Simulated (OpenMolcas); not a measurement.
# A workflow on C3H10Si (SMILES C[SiH](C)C), part 2 of 2

OpenMolcas 26.06. Earlier steps stand in the parts before.

### Step 6. The energy at SC-NEVPT2(8,7)/cc-pVDZ (run 5)

step5.input

```
>>> EXPORT MOLCAS_PRINT=2

&GATEWAY
 BasLib = $CurrDir
 BasisSet
 C.cc-pVDZ....
 C1 -1.049487 1.247157 -1.246466 angstrom
 C3 1.239400 0.684100 1.077800 angstrom
 C4 -0.051300 -1.756700 -0.277600 angstrom
 End of Basis
 BasisSet
 Si.cc-pVDZ....
 Si2 -0.338800 -0.014600 0.348900 angstrom
 End of Basis
 BasisSet
 H.cc-pVDZ....
 H5 -1.980787 0.861757 -1.668966 angstrom
 H6 -1.238587 2.263257 -0.891166 angstrom
 H7 -0.314287 1.305857 -2.053966 angstrom
 H8 -1.379500 -0.059300 1.420400 angstrom
 H9 2.029000 0.733500 0.322800 angstrom
 H10 1.601800 0.063500 1.901200 angstrom
 H11 1.081800 1.694100 1.464300 angstrom
 H12 -0.968800 -2.184000 -0.689800 angstrom
 H13 0.706900 -1.767300 -1.065700 angstrom
 H14 0.291900 -2.413100 0.526000 angstrom
 End of Basis

&SEWARD

&RASSCF
 FileOrb = $CurrDir/step2.RasOrb
 Spin = 1
 Nactel = 8 0 0
 Inactive = 17
 Ras2 = 7
 OrbListing = Nothing
 OrbAppear = Compact

&CASPT2
 SC-NEVPT2
 Frozen = 8
```

The basis set cc-pVDZ is read from a file made from the Basis Set Exchange's data (not shown).

On the command line:

```
export MOLCAS_MEM=1860
pymolcas step5.input > step5.log
```

What it wrote (excerpt; [...] marks lines left out):

```text
--- Start Module: gateway ---
[...]
--- Stop Module: gateway /rc=_RC_ALL_IS_WELL_ ---
[...]
      Basis functions          110
[...]
--- Start Module: rasscf ---
[...]
      Number of active orbitals                  7
[...]
      Spin quantum number                      0.0
[...]
      Active orbitals                            7
[...]
      Number of CSFs                           490
[...]
      Number of root(s) required                 1
[...]
      Convergence after  5 iterations
[...]
      printout of CI-coefficients larger than  0.05 for root  1
      energy=    -408.420877
      conf/sym  1111111     Coeff  Weight
             1  2222000  -0.98338 0.96704
             3  2220200   0.11129 0.01239
            74  2202020   0.07064 0.00499
           145  2022002   0.08607 0.00741
      Natural orbitals and occupation numbers for root  1
      sym 1:   1.999654   1.980552   1.984606   1.968536   0.032465   0.014705   0.019482
      ************************************************************************************************************************
      *                                                    Final results                                                     *
[...]
::    RASSCF root number  1 Total energy:   -408.42087682
[...]
      Total electronic charge=   42.000000
      Total            charge=   -0.000000
[...]
      Dipole Moment (debye):
      Origin of the operator (angstrom)=   -0.1079    0.0296    0.0495
                   X=  5.7915E-01               Y= -3.3948E-01               Z= -7.3269E-02           Total=  6.7529E-01
      Quadrupole Moment (debye*angstrom):
[...]
--- Stop Module: rasscf /rc=_RC_ALL_IS_WELL_ ---
[...]
--- Start Module: caspt2 ---
[...]
 ###    WARNING: User changed nr of frozen orbitals.                         ###
 ###############################################################################
[...]
      E2 (Variational):          -0.4899767993
[...]
      E2 (Variational):          -0.4890488883
      Total energy:            -408.9099257095
[...]
      Reference weight:           0.85211
[...]
::    SC-NEVPT2 Root  1     Total energy:   -408.90992571
[...]
--- Stop Module: caspt2 /rc=_RC_ALL_IS_WELL_ ---
[...]
```

It took 15 s on 1 thread of Arm Neoverse V1, shared host; peak memory 0.65 GiB.

### Step 7. The energy at PC-NEVPT2(8,7)/cc-pVDZ (run 6)

step6.input

```
>>> EXPORT MOLCAS_PRINT=2
&gateway
baslib=$CurrDir
basisset
C.cc-pVDZ....
C1 -1.049487 1.247157 -1.246466 angstrom
C3 1.239400 0.684100 1.077800 angstrom
C4 -0.051300 -1.756700 -0.277600 angstrom
End of Basis
basisset
Si.cc-pVDZ....
Si2 -0.338800 -0.014600 0.348900 angstrom
End of Basis
basisset
H.cc-pVDZ....
H5 -1.980787 0.861757 -1.668966 angstrom
H6 -1.238587 2.263257 -0.891166 angstrom
H7 -0.314287 1.305857 -2.053966 angstrom
H8 -1.379500 -0.059300 1.420400 angstrom
H9 2.029000 0.733500 0.322800 angstrom
H10 1.601800 0.063500 1.901200 angstrom
H11 1.081800 1.694100 1.464300 angstrom
H12 -0.968800 -2.184000 -0.689800 angstrom
H13 0.706900 -1.767300 -1.065700 angstrom
H14 0.291900 -2.413100 0.526000 angstrom
End of Basis
&seward
&rasscf
fileorb=$CurrDir/step2.RasOrb
spin=1
nactel=8 0 0
inactive=17
ras2=7
orblisting=Nothing
orbappear=Compact
&caspt2
pc-nevpt2
frozen=8
```

The basis set cc-pVDZ is read from a file made from the Basis Set Exchange's data (not shown).

On the command line:

```
export MOLCAS_MEM=1860
pymolcas step6.input > step6.log
```

What it wrote (excerpt; [...] marks lines left out):

```text
--- Start Module: gateway ---
[...]
--- Stop Module: gateway /rc=_RC_ALL_IS_WELL_ ---
[...]
      Basis functions          110
[...]
--- Start Module: rasscf ---
[...]
      Number of active orbitals                  7
[...]
      Spin quantum number                      0.0
[...]
      Active orbitals                            7
[...]
      Number of CSFs                           490
[...]
      Number of root(s) required                 1
[...]
      Convergence after  5 iterations
[...]
      printout of CI-coefficients larger than  0.05 for root  1
      energy=    -408.420877
      conf/sym  1111111     Coeff  Weight
             1  2222000  -0.98338 0.96704
             3  2220200   0.11129 0.01239
            74  2202020   0.07064 0.00499
           145  2022002   0.08607 0.00741
      Natural orbitals and occupation numbers for root  1
      sym 1:   1.999654   1.980552   1.984606   1.968536   0.032465   0.014705   0.019482
      ************************************************************************************************************************
      *                                                    Final results                                                     *
[...]
::    RASSCF root number  1 Total energy:   -408.42087682
[...]
      Total electronic charge=   42.000000
      Total            charge=   -0.000000
[...]
      Dipole Moment (debye):
      Origin of the operator (angstrom)=   -0.1079    0.0296    0.0495
                   X=  5.7915E-01               Y= -3.3948E-01               Z= -7.3269E-02           Total=  6.7529E-01
      Quadrupole Moment (debye*angstrom):
[...]
--- Stop Module: rasscf /rc=_RC_ALL_IS_WELL_ ---
[...]
--- Start Module: caspt2 ---
[...]
 ###    WARNING: User changed nr of frozen orbitals.                         ###
 ###############################################################################
[...]
      E2 (Variational):          -0.4899767993
[...]
      E2 (Variational):          -0.4890488883
      Total energy:            -408.9099257095
[...]
      Reference weight:           0.85211
[...]
::    PC-NEVPT2 Root  1     Total energy:   -408.91085362
[...]
--- Stop Module: caspt2 /rc=_RC_ALL_IS_WELL_ ---
[...]
```

It took 15 s on 1 thread of Arm Neoverse V1, shared host; peak memory 0.65 GiB.

### Step 8. A single-point energy at MC-PDFT[tPBE](8,7)/cc-pVDZ (run 7)

step7.input

```
>>> EXPORT MOLCAS_PRINT=2

&gateway
 baslib = $CurrDir
 basisset
 C.cc-pVDZ....
 C1 -1.049487 1.247157 -1.246466 angstrom
 C3 1.239400 0.684100 1.077800 angstrom
 C4 -0.051300 -1.756700 -0.277600 angstrom
 End of Basis
 basisset
 Si.cc-pVDZ....
 Si2 -0.338800 -0.014600 0.348900 angstrom
 End of Basis
 basisset
 H.cc-pVDZ....
 H5 -1.980787 0.861757 -1.668966 angstrom
 H6 -1.238587 2.263257 -0.891166 angstrom
 H7 -0.314287 1.305857 -2.053966 angstrom
 H8 -1.379500 -0.059300 1.420400 angstrom
 H9 2.029000 0.733500 0.322800 angstrom
 H10 1.601800 0.063500 1.901200 angstrom
 H11 1.081800 1.694100 1.464300 angstrom
 H12 -0.968800 -2.184000 -0.689800 angstrom
 H13 0.706900 -1.767300 -1.065700 angstrom
 H14 0.291900 -2.413100 0.526000 angstrom
 End of Basis

&seward

&rasscf
 fileorb = $CurrDir/step2.RasOrb
 spin = 1
 nactel = 8 0 0
 inactive = 17
 ras2 = 7
 orblisting = Nothing
 orbappear = Compact

&mcpdft
 ksdft = T:PBE
```

The basis set cc-pVDZ is read from a file made from the Basis Set Exchange's data (not shown).

On the command line:

```
export MOLCAS_MEM=1860
pymolcas step7.input > step7.log
```

What it wrote (excerpt; [...] marks lines left out):

```text
--- Start Module: gateway ---
[...]
--- Stop Module: gateway /rc=_RC_ALL_IS_WELL_ ---
[...]
      Basis functions          110
[...]
--- Start Module: rasscf ---
[...]
      Number of active orbitals                  7
[...]
      Spin quantum number                      0.0
[...]
      Active orbitals                            7
[...]
      Number of CSFs                           490
[...]
      Number of root(s) required                 1
[...]
      Convergence after  5 iterations
[...]
      printout of CI-coefficients larger than  0.05 for root  1
      energy=    -408.420877
      conf/sym  1111111     Coeff  Weight
             1  2222000  -0.98338 0.96704
             3  2220200   0.11129 0.01239
            74  2202020   0.07064 0.00499
           145  2022002   0.08607 0.00741
      Natural orbitals and occupation numbers for root  1
      sym 1:   1.999654   1.980552   1.984606   1.968536   0.032465   0.014705   0.019482
      ************************************************************************************************************************
      *                                                    Final results                                                     *
[...]
::    RASSCF root number  1 Total energy:   -408.42087682
[...]
      Total electronic charge=   42.000000
      Total            charge=   -0.000000
[...]
      Dipole Moment (debye):
      Origin of the operator (angstrom)=   -0.1079    0.0296    0.0495
                   X=  5.7915E-01               Y= -3.3948E-01               Z= -7.3269E-02           Total=  6.7529E-01
      Quadrupole Moment (debye*angstrom):
[...]
--- Stop Module: rasscf /rc=_RC_ALL_IS_WELL_ ---
[...]
--- Start Module: mcpdft ---
[...]
 ###    WARNING: Deprecation warning: KSDF should be replaced                ###
 ###    with FUNC keyword                                                    ###
 ###############################################################################
[...]
::    MCPDFT root number  1 Total energy:   -409.46746768
--- Stop Module: mcpdft /rc=_RC_ALL_IS_WELL_ ---
[...]
```

Run time: 16 s. Hardware: 1 thread of Arm Neoverse V1, shared host; peak memory 0.65 GiB.

### Step 9. Outcome

This closing draws on all 2 parts.

```
                                                          quantity          value
                                  run 1, UHF/cc-pVDZ: total energy  -408.37146 Eh
                                 run 1, UHF/cc-pVDZ: dipole moment         0.72 D
                                   run 1, UHF/cc-pVDZ: HOMO energy      -10.71 eV
                                   run 1, UHF/cc-pVDZ: LUMO energy        4.60 eV
                                 run 1, UHF/cc-pVDZ: HOMO–LUMO gap       15.31 eV
                          run 2, CASSCF(8,7)/cc-pVDZ: total energy  -408.42088 Eh
        run 2, CASSCF(8,7)/cc-pVDZ: dipole moment (CASSCF density)         0.68 D
                          run 3, CASPT2(8,7)/cc-pVDZ: total energy  -408.92170 Eh
        run 3, CASPT2(8,7)/cc-pVDZ: dipole moment (CASSCF density)         0.68 D
                  run 4, CASPT2[IPEA 0](8,7)/cc-pVDZ: total energy  -408.92238 Eh
run 4, CASPT2[IPEA 0](8,7)/cc-pVDZ: dipole moment (CASSCF density)         0.68 D
                       run 5, SC-NEVPT2(8,7)/cc-pVDZ: total energy  -408.90993 Eh
     run 5, SC-NEVPT2(8,7)/cc-pVDZ: dipole moment (CASSCF density)         0.68 D
                       run 6, PC-NEVPT2(8,7)/cc-pVDZ: total energy  -408.91085 Eh
     run 6, PC-NEVPT2(8,7)/cc-pVDZ: dipole moment (CASSCF density)         0.68 D
                   run 7, MC-PDFT[tPBE](8,7)/cc-pVDZ: total energy  -409.46747 Eh
 run 7, MC-PDFT[tPBE](8,7)/cc-pVDZ: dipole moment (CASSCF density)         0.68 D
```

In words: Mulliken charges (run 1, UHF/cc-pVDZ) run from -0.36 on C1 to +0.66 on Si2; they depend strongly on the basis. Mulliken charges (run 3, CASPT2(8,7)/cc-pVDZ) of the CASSCF density run from -0.31 on C1 to +0.62 on Si2; they depend strongly on the basis. Mulliken charges (run 4, CASPT2[IPEA 0](8,7)/cc-pVDZ) of the CASSCF density run from -0.31 on C1 to +0.62 on Si2. Mulliken charges (run 7, MC-PDFT[tPBE](8,7)/cc-pVDZ) of the CASSCF density run from -0.31 on C1 to +0.62 on Si2; they depend strongly on the basis.
